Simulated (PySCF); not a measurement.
**C₄H₇Ga: NMR shifts at several levels of theory**

How much do the NMR shifts of C₄H₇Ga (`C[C@@H]1C=[C]1[GaH2]`) depend on the level of theory, and what does each level cost?

The runs use PySCF 2.14.0, with density-fitted response routines of our own; the level of theory stands in each step. All values are computed, except where a source is named. Atoms count from 0, in the outputs and in this text.

1 further run of the same task is left out (for a known fault of the program).

## 1. Starting geometry

12 atoms, charge 0, multiplicity 1; geometry from: GFN2-xTB. The atoms were then displaced at random by about 0.01 Å, so the start is not that level's minimum.

Bonds of the start (Å): C0–C1 1.48, C1–C2 1.47, C2–C3 1.35, C3–Ga4 1.94, C3–C1 1.57, C0–H5 1.10, C0–H6 1.10, C0–H7 1.09, C1–H8 1.07, C2–H9 1.08, Ga4–H10 1.55, Ga4–H11 1.59.

## 2. Relaxing the molecule at PBE0-D3(BJ)/def2-SVP

Job settings and geometry (Å):

```
{"job": {"xc": "PBE0", "basis": "def2-SVP", "d3": "d3bj", "grid": 1, "shake": 0.01, "kind": "geom"}, "charge": 0, "multiplicity": 1}
C     -1.491000     0.761690    -0.504890
C     -0.864820    -0.518930    -0.100180
C     -0.339600    -0.687180     1.265390
C      0.639030    -0.517980     0.347600
Ga     2.474520    -0.178780    -0.164910
H     -1.008920     1.632370    -0.036550
H     -1.447100     0.912950    -1.589230
H     -2.545680     0.809570    -0.221180
H     -1.258930    -1.379940    -0.594710
H     -0.593820    -0.847250     2.300960
H      2.953970    -0.354480    -1.628760
H      3.522040     0.339680     0.917430
```

On the command line:

```bash
> OMP_NUM_THREADS=1 python probes_run.py task.json out
```

This one command runs all jobs of the session in turn.

Output:

```text
step   0  E = -2080.58344139  max force = 0.043036
step   1  E = -2080.58806784  max force = 0.005718
step   2  E = -2080.58825223  max force = 0.003442
step   3  E = -2080.58840082  max force = 0.002980
step   4  E = -2080.58857420  max force = 0.004091
step   5  E = -2080.58869429  max force = 0.003331
step   6  E = -2080.58876556  max force = 0.002123
step   7  E = -2080.58881234  max force = 0.001645
step   8  E = -2080.58883868  max force = 0.001065
step   9  E = -2080.58885809  max force = 0.001015
step  10  E = -2080.58887153  max force = 0.000592
step  11  E = -2080.58887856  max force = 0.000569
step  12  E = -2080.58888158  max force = 0.000534
step  13  E = -2080.58888430  max force = 0.000557
step  14  E = -2080.58888854  max force = 0.000556
step  15  E = -2080.58889411  max force = 0.000786
step  16  E = -2080.58890070  max force = 0.000882
step  17  E = -2080.58890730  max force = 0.000655
step  18  E = -2080.58891062  max force = 0.000454
step  19  E = -2080.58891189  max force = 0.000251
optimisation converged
```

It took 2.1 min on 1 thread of Arm Neoverse V1, shared host; peak memory 0.52 GiB.

Step by step:

```
step  energy from step 0 (eV)  largest force component (eV/Å)
   0                   0.0000                          2.2130
   1                  -0.1259                          0.2940
   2                  -0.1309                          0.1770
   3                  -0.1350                          0.1532
   4                  -0.1397                          0.2104
   5                  -0.1429                          0.1713
   6                  -0.1449                          0.1092
   7                  -0.1462                          0.0846
   8                  -0.1469                          0.0548
   9                  -0.1474                          0.0522
  10                  -0.1478                          0.0304
  11                  -0.1480                          0.0293
  12                  -0.1480                          0.0275
  13                  -0.1481                          0.0286
  14                  -0.1482                          0.0286
  15                  -0.1484                          0.0404
  16                  -0.1486                          0.0454
  17                  -0.1487                          0.0337
  18                  -0.1488                          0.0233
  19                  -0.1489                          0.0129
```

Close pairs (by a distance rule), those that changed most:

```csv
bond,before (Å),after (Å),change (Å)
C1–C3,1.569,1.528,-0.041
C2–C3,1.352,1.313,-0.039
C1–H8,1.068,1.103,+0.035
C0–C1,1.482,1.511,+0.030
Ga4–H11,1.593,1.569,-0.024
Ga4–H10,1.550,1.568,+0.017
C2–H9,1.078,1.089,+0.011
C0–H7,1.093,1.103,+0.010
```

The end geometry stands in the next job.

| at the end point | value |
| --- | --- |
| point group (found at 0.08 Å tolerance) | C1 |
| rotational constants (GHz, main isotopes) | 8.702, 1.481, 1.325 |
| dipole moment (D) | 0.62 |

## 3. NMR shieldings: PBE0/pcSseg-1

Job settings and geometry (Å):

```
{"job": {"kind": "nmr", "xc": "PBE0", "basis": "pcSseg-1", "pop": false}, "charge": 0, "multiplicity": 1}
C     -1.566615     0.719057    -0.563400
C     -0.831683    -0.482800    -0.015956
C     -0.228934    -0.497092     1.335550
C      0.647979    -0.424810     0.360664
Ga     2.489810    -0.223777    -0.188065
H     -1.160772     1.653397    -0.145044
H     -1.477875     0.772587    -1.661076
H     -2.641838     0.678579    -0.321488
H     -1.203273    -1.438724    -0.421720
H     -0.415864    -0.490091     2.408664
H      2.807486     0.245220    -1.649673
H      3.621198    -0.538312     0.852277
```

Level: GIAO PBE0/pcSseg-1 NMR shielding, non-relativistic, gas phase.

Output:

```text
coarse grid: 45440 points
cycle   1  E = -2080.6193376379  dE = -1.781e-02  |g| = 1.006e+00  |ddm| = 3.201e+00
cycle   2  E = -2080.5523142059  dE =  6.702e-02  |g| = 1.194e+00  |ddm| = 1.228e+00
cycle   3  E = -2080.7144782092  dE = -1.622e-01  |g| = 8.415e-02  |ddm| = 7.960e-01
cycle   4  E = -2080.7155217239  dE = -1.044e-03  |g| = 4.051e-02  |ddm| = 1.121e-01
cycle   5  E = -2080.7159120820  dE = -3.904e-04  |g| = 9.455e-03  |ddm| = 3.786e-02
cycle   6  E = -2080.7159290129  dE = -1.693e-05  |g| = 4.557e-03  |ddm| = 1.055e-02
cycle   7  E = -2080.7159341463  dE = -5.133e-06  |g| = 4.904e-04  |ddm| = 4.024e-03
final grid: 95728 points
cycle   8  E = -2080.7159637830  dE =  5.493e-08  |g| = 7.115e-04  |ddm| = 1.378e-03
cycle   9  E = -2080.7159634947  dE =  2.883e-07  |g| = 1.293e-03  |ddm| = 1.574e-03
cycle  10  E = -2080.7159639044  dE = -4.097e-07  |g| = 1.173e-04  |ddm| = 1.026e-03
cycle  11  E = -2080.7159639078  dE = -3.387e-09  |g| = 1.949e-05  |ddm| = 1.145e-04
cycle  12  E = -2080.7159639079  dE = -9.004e-11  |g| = 2.459e-06  |ddm| = 2.184e-05
converged SCF energy = -2080.7159639079

GIAO shielding tensors (ppm)
atom      isotropic    diamagn.    paramagn.     s11        s22        s33       span
  0 C      157.943     246.691     -88.748    131.734    154.188    187.906     56.172
  1 C      168.189     246.234     -78.046    118.884    141.551    244.132    125.248
  2 C       27.574     257.944    -230.370   -133.926     45.714    170.934    304.859
  3 C       42.175     257.093    -214.918   -106.338     39.421    193.443    299.780
  4 Ga    1217.564    2636.928   -1419.364    994.805   1225.789   1432.098    437.293
  5 H       31.357      29.801       1.555     28.508     29.170     36.392      7.884
  6 H       29.425      29.294       0.131     25.542     27.855     34.878      9.336
  7 H       29.575      28.269       1.307     25.588     27.480     35.658     10.070
  8 H       29.603      30.304      -0.701     23.125     27.435     38.247     15.122
  9 H       22.492      32.146      -9.654     17.689     24.620     25.167      7.479
 10 H       25.291      27.403      -2.112     20.385     20.887     34.601     14.216
 11 H       25.217      27.037      -1.820     20.471     21.110     34.071     13.601
```

Run time: 14 s. Hardware: 1 thread of Arm Neoverse V1, shared host; peak memory 0.81 GiB.

Shifts follow as δ = σ(reference) − σ, with reference shieldings (ppm) from runs at the same level and on the same kind of geometry: 1H TMS 31.27, 13C TMS 184.4, 71Ga GaH4- 1710. The references are single molecules in the gas phase. Shifts against hydride references such as AlH4− lie on their own scale. Atoms listed in one row are averaged.

```
     atoms                               environment  σ (ppm)  δ (ppm)
        C2                                 alkene CH     27.6    156.8
        C3           fully substituted alkene carbon     42.2    142.2
        C0                             methyl carbon    157.9     26.5
        C1                three-membered-ring carbon    168.2     16.2
        H9                  hydrogen on an alkene CH    22.49     8.78
  H10, H11              hydrogen on a Ga bonded to C    25.25     6.01
        H8  hydrogen on a three-membered-ring carbon    29.60     1.66
H5, H6, H7               hydrogen on a methyl carbon    30.12     1.15
       Ga4                       Ga bonded to C, 2 H     1218      493
```

Ring of atoms C1, C2, C3: NICS(0) -27.4, NICS(1) -7.7, NICS(1)zz -15.4 ppm (means of both faces).

In rings of three or four atoms NICS is ruled by the nearby σ bonds, so it says little on aromaticity.

## 4. Shielding tensors: mPW1PW91/pcSseg-1

The job, as its differences from that of step 3:

```diff
@@ -1,2 +1,2 @@
-{"job": {"kind": "nmr", "xc": "PBE0", "basis": "pcSseg-1", "pop": false}, "charge": 0, "multiplicity": 1}
+{"job": {"kind": "nmr", "xc": "mPW1PW91", "basis": "pcSseg-1", "pop": false}, "charge": 0, "multiplicity": 1}
 C     -1.566615     0.719057    -0.563400
```

Level: GIAO mPW1PW91/pcSseg-1 NMR shielding, non-relativistic, gas phase.

Output:

```text
coarse grid: 45440 points
cycle   1  E = -2081.1911323713  dE = -1.683e-02  |g| = 9.941e-01  |ddm| = 3.201e+00
cycle   2  E = -2081.1252377281  dE =  6.589e-02  |g| = 1.182e+00  |ddm| = 1.223e+00
cycle   3  E = -2081.2853786397  dE = -1.601e-01  |g| = 8.295e-02  |ddm| = 7.911e-01
cycle   4  E = -2081.2863931086  dE = -1.014e-03  |g| = 3.927e-02  |ddm| = 1.090e-01
cycle   5  E = -2081.2867588694  dE = -3.658e-04  |g| = 9.118e-03  |ddm| = 3.648e-02
cycle   6  E = -2081.2867741376  dE = -1.527e-05  |g| = 4.592e-03  |ddm| = 1.031e-02
cycle   7  E = -2081.2867793642  dE = -5.227e-06  |g| = 5.035e-04  |ddm| = 4.021e-03
final grid: 95728 points
cycle   8  E = -2081.2867917930  dE =  5.733e-08  |g| = 7.394e-04  |ddm| = 1.464e-03
cycle   9  E = -2081.2867914833  dE =  3.097e-07  |g| = 1.338e-03  |ddm| = 1.634e-03
cycle  10  E = -2081.2867919251  dE = -4.418e-07  |g| = 1.236e-04  |ddm| = 1.065e-03
cycle  11  E = -2081.2867919289  dE = -3.800e-09  |g| = 2.057e-05  |ddm| = 1.196e-04
cycle  12  E = -2081.2867919290  dE = -1.137e-10  |g| = 2.792e-06  |ddm| = 2.306e-05
converged SCF energy = -2081.2867919290

GIAO shielding tensors (ppm)
atom      isotropic    diamagn.    paramagn.     s11        s22        s33       span
  0 C      156.981     246.620     -89.639    131.004    153.339    186.601     55.598
  1 C      167.336     246.299     -78.963    117.946    140.708    243.354    125.408
  2 C       26.769     257.775    -231.006   -135.263     45.568    170.003    305.265
  3 C       41.548     257.355    -215.806   -107.069     39.091    192.623    299.691
  4 Ga    1213.920    2637.057   -1423.137    992.884   1222.667   1426.209    433.325
  5 H       31.394      29.852       1.542     28.553     29.226     36.404      7.851
  6 H       29.481      29.337       0.144     25.623     27.926     34.894      9.271
  7 H       29.630      28.289       1.340     25.669     27.546     35.673     10.004
  8 H       29.663      30.356      -0.692     23.218     27.513     38.259     15.041
  9 H       22.563      32.232      -9.669     17.759     24.696     25.234      7.474
 10 H       25.374      27.461      -2.087     20.473     20.964     34.686     14.213
 11 H       25.300      27.092      -1.792     20.552     21.183     34.163     13.611
```

It took 14 s on 1 thread of Arm Neoverse V1, shared host; peak memory 0.82 GiB.

This run: δ C2 156.8, C3 142.0, C0 26.6, C1 16.2, H9 8.75, H10 5.98 ppm (means over like atoms).

## 5. Nuclear shieldings: WP04/pcSseg-1

The job, as its differences from that of step 4:

```diff
@@ -1,2 +1,2 @@
-{"job": {"kind": "nmr", "xc": "mPW1PW91", "basis": "pcSseg-1", "pop": false}, "charge": 0, "multiplicity": 1}
+{"job": {"kind": "nmr", "xc": "WP04", "basis": "pcSseg-1", "pop": false}, "charge": 0, "multiplicity": 1}
 C     -1.566615     0.719057    -0.563400
```

Level: GIAO WP04/pcSseg-1 NMR shielding, non-relativistic, gas phase.

Output:

```text
coarse grid: 45440 points
cycle   1  E = -2095.7696450805  dE = -8.915e-02  |g| = 6.871e-01  |ddm| = 3.200e+00
cycle   2  E = -2095.6287367645  dE =  1.409e-01  |g| = 9.883e-01  |ddm| = 1.431e+00
cycle   3  E = -2095.8718086173  dE = -2.431e-01  |g| = 1.116e-01  |ddm| = 1.034e+00
cycle   4  E = -2095.8739591143  dE = -2.150e-03  |g| = 7.401e-02  |ddm| = 1.698e-01
cycle   5  E = -2095.8751043949  dE = -1.145e-03  |g| = 2.798e-02  |ddm| = 6.587e-02
cycle   6  E = -2095.8752898768  dE = -1.855e-04  |g| = 7.789e-03  |ddm| = 2.674e-02
cycle   7  E = -2095.8753061742  dE = -1.630e-05  |g| = 6.650e-04  |ddm| = 6.811e-03
cycle   8  E = -2095.8753062896  dE = -1.154e-07  |g| = 1.888e-04  |ddm| = 1.088e-03
final grid: 95728 points
cycle   9  E = -2095.8753233391  dE = -1.422e-09  |g| = 2.938e-04  |ddm| = 1.446e-03
cycle  10  E = -2095.8753232645  dE =  7.463e-08  |g| = 6.197e-04  |ddm| = 7.404e-04
cycle  11  E = -2095.8753233590  dE = -9.452e-08  |g| = 8.215e-05  |ddm| = 4.996e-04
cycle  12  E = -2095.8753233606  dE = -1.600e-09  |g| = 1.349e-05  |ddm| = 7.954e-05
cycle  13  E = -2095.8753233606  dE = -4.729e-11  |g| = 1.430e-06  |ddm| = 1.468e-05
converged SCF energy = -2095.8753233606

GIAO shielding tensors (ppm)
atom      isotropic    diamagn.    paramagn.     s11        s22        s33       span
  0 C      145.423     247.301    -101.878    121.701    141.240    173.327     51.626
  1 C      154.192     248.169     -93.977    103.427    127.156    231.992    128.565
  2 C       19.904     258.910    -239.006   -140.348     41.258    158.803    299.151
  3 C       31.831     257.307    -225.476   -113.568     28.206    180.856    294.424
  4 Ga    1255.961    2642.733   -1386.772   1068.246   1279.642   1419.994    351.748
  5 H       31.571      30.734       0.837     28.853     29.605     36.255      7.402
  6 H       29.854      29.815       0.039     26.290     28.428     34.844      8.554
  7 H       29.968      28.192       1.776     26.338     28.022     35.545      9.208
  8 H       30.040      30.744      -0.705     24.057     28.076     37.986     13.929
  9 H       23.297      32.777      -9.481     18.801     25.346     25.743      6.943
 10 H       26.436      28.652      -2.217     21.632     21.938     35.737     14.105
 11 H       26.368      28.170      -1.801     21.644     22.163     35.299     13.655
```

Wall time 14 s (1 thread of Arm Neoverse V1, shared host); peak memory 0.88 GiB.

In short: δ C2 152.5, C3 140.6, C0 27.0, C1 18.3, H9 8.27, H10 5.16 ppm (means over like atoms).

## 6. Nuclear shieldings: B97-2/pcSseg-1

The job, as its differences from that of step 5:

```diff
@@ -1,2 +1,2 @@
-{"job": {"kind": "nmr", "xc": "WP04", "basis": "pcSseg-1", "pop": false}, "charge": 0, "multiplicity": 1}
+{"job": {"kind": "nmr", "xc": "B97-2", "basis": "pcSseg-1", "pop": false}, "charge": 0, "multiplicity": 1}
 C     -1.566615     0.719057    -0.563400
```

With the program's defaults for keys left out, this is: GIAO B97-2/pcSseg-1 NMR shielding, non-relativistic, gas phase.

Output:

```text
coarse grid: 45440 points
cycle   1  E = -2081.5226772244  dE = -4.545e-02  |g| = 8.926e-01  |ddm| = 3.192e+00
cycle   2  E = -2081.4551864671  dE =  6.749e-02  |g| = 1.084e+00  |ddm| = 1.192e+00
cycle   3  E = -2081.6055875434  dE = -1.504e-01  |g| = 8.874e-02  |ddm| = 7.923e-01
cycle   4  E = -2081.6068611352  dE = -1.274e-03  |g| = 4.220e-02  |ddm| = 1.201e-01
cycle   5  E = -2081.6072775189  dE = -4.164e-04  |g| = 1.100e-02  |ddm| = 3.923e-02
cycle   6  E = -2081.6073024790  dE = -2.496e-05  |g| = 4.821e-03  |ddm| = 1.223e-02
cycle   7  E = -2081.6073082182  dE = -5.739e-06  |g| = 5.394e-04  |ddm| = 4.250e-03
final grid: 95728 points
cycle   8  E = -2081.6073079866  dE =  5.012e-08  |g| = 7.251e-04  |ddm| = 1.440e-03
cycle   9  E = -2081.6073076761  dE =  3.105e-07  |g| = 1.319e-03  |ddm| = 1.662e-03
cycle  10  E = -2081.6073081156  dE = -4.395e-07  |g| = 1.480e-04  |ddm| = 1.090e-03
cycle  11  E = -2081.6073081213  dE = -5.674e-09  |g| = 2.578e-05  |ddm| = 1.491e-04
cycle  12  E = -2081.6073081215  dE = -1.619e-10  |g| = 3.011e-06  |ddm| = 2.767e-05
converged SCF energy = -2081.6073081215

GIAO shielding tensors (ppm)
atom      isotropic    diamagn.    paramagn.     s11        s22        s33       span
  0 C      157.107     246.533     -89.426    131.613    153.277    186.431     54.817
  1 C      167.197     246.487     -79.290    118.639    140.642    242.309    123.670
  2 C       30.985     257.876    -226.892   -126.219     49.017    170.157    296.376
  3 C       45.416     257.035    -211.618    -98.658     42.290    192.618    291.276
  4 Ga    1229.190    2638.049   -1408.858   1016.750   1239.362   1431.459    414.708
  5 H       31.444      29.989       1.455     28.647     29.297     36.389      7.743
  6 H       29.535      29.414       0.121     25.716     27.997     34.892      9.176
  7 H       29.681      28.309       1.372     25.761     27.621     35.661      9.900
  8 H       29.725      30.422      -0.697     23.303     27.616     38.256     14.952
  9 H       22.696      32.327      -9.631     18.023     24.771     25.295      7.272
 10 H       25.498      27.647      -2.149     20.608     21.090     34.795     14.187
 11 H       25.426      27.265      -1.839     20.691     21.309     34.277     13.585
```

Run time: 13 s. Hardware: 1 thread of Arm Neoverse V1, shared host; peak memory 0.88 GiB.

In short: δ C2 152.7, C3 138.3, C0 26.6, C1 16.5, H9 8.68, H10 5.91 ppm (means over like atoms).

## 7. Nuclear shieldings: BHandHLYP/pcSseg-1

The job, as its differences from that of step 6:

```diff
@@ -1,2 +1,2 @@
-{"job": {"kind": "nmr", "xc": "B97-2", "basis": "pcSseg-1", "pop": false}, "charge": 0, "multiplicity": 1}
+{"job": {"kind": "nmr", "xc": "BHandHLYP", "basis": "pcSseg-1", "pop": false}, "charge": 0, "multiplicity": 1}
 C     -1.566615     0.719057    -0.563400
```

With the program's defaults for keys left out, this is: GIAO BHandHLYP/pcSseg-1 NMR shielding, non-relativistic, gas phase.

Output:

```text
coarse grid: 45440 points
cycle   1  E = -2080.9623023656  dE =  8.764e-02  |g| = 7.759e-01  |ddm| = 3.136e+00
cycle   2  E = -2080.9715734566  dE = -9.271e-03  |g| = 7.375e-01  |ddm| = 8.258e-01
cycle   3  E = -2081.0235846363  dE = -5.201e-02  |g| = 5.386e-02  |ddm| = 4.208e-01
cycle   4  E = -2081.0239551749  dE = -3.705e-04  |g| = 1.303e-02  |ddm| = 4.993e-02
cycle   5  E = -2081.0239932050  dE = -3.803e-05  |g| = 4.588e-03  |ddm| = 1.442e-02
cycle   6  E = -2081.0239976960  dE = -4.491e-06  |g| = 1.777e-03  |ddm| = 5.087e-03
final grid: 95728 points
cycle   7  E = -2081.0240043637  dE =  6.393e-07  |g| = 2.424e-03  |ddm| = 3.162e-03
cycle   8  E = -2081.0240029597  dE =  1.404e-06  |g| = 3.399e-03  |ddm| = 4.356e-03
cycle   9  E = -2081.0240058010  dE = -2.841e-06  |g| = 1.007e-04  |ddm| = 2.565e-03
cycle  10  E = -2081.0240058034  dE = -2.408e-09  |g| = 1.607e-05  |ddm| = 8.549e-05
cycle  11  E = -2081.0240058035  dE = -6.003e-11  |g| = 6.568e-06  |ddm| = 1.850e-05
converged SCF energy = -2081.0240058035

GIAO shielding tensors (ppm)
atom      isotropic    diamagn.    paramagn.     s11        s22        s33       span
  0 C      156.782     245.697     -88.915    129.368    154.256    186.723     57.354
  1 C      171.060     245.796     -74.736    120.965    142.683    249.531    128.566
  2 C       23.773     258.705    -234.932   -153.789     51.373    173.737    327.526
  3 C       40.225     257.973    -217.748   -119.321     40.031    199.964    319.285
  4 Ga    1293.205    2636.682   -1343.477   1094.542   1305.598   1479.474    384.932
  5 H       31.533      30.008       1.525     28.636     29.371     36.593      7.958
  6 H       29.592      29.476       0.116     25.703     28.022     35.051      9.348
  7 H       29.735      28.422       1.314     25.744     27.641     35.821     10.077
  8 H       29.849      30.522      -0.673     23.267     27.597     38.682     15.415
  9 H       22.497      32.109      -9.613     17.358     24.536     25.595      8.238
 10 H       25.760      27.696      -1.937     20.929     21.176     35.174     14.244
 11 H       25.702      27.303      -1.601     20.932     21.453     34.722     13.791
```

It took 13 s on 1 thread of Arm Neoverse V1, shared host; peak memory 0.88 GiB.

This run: δ C2 160.2, C3 143.8, C0 27.2, C1 12.9, H9 8.95, H10 5.71 ppm (means over like atoms).

(Continued in part 2 of 2.)
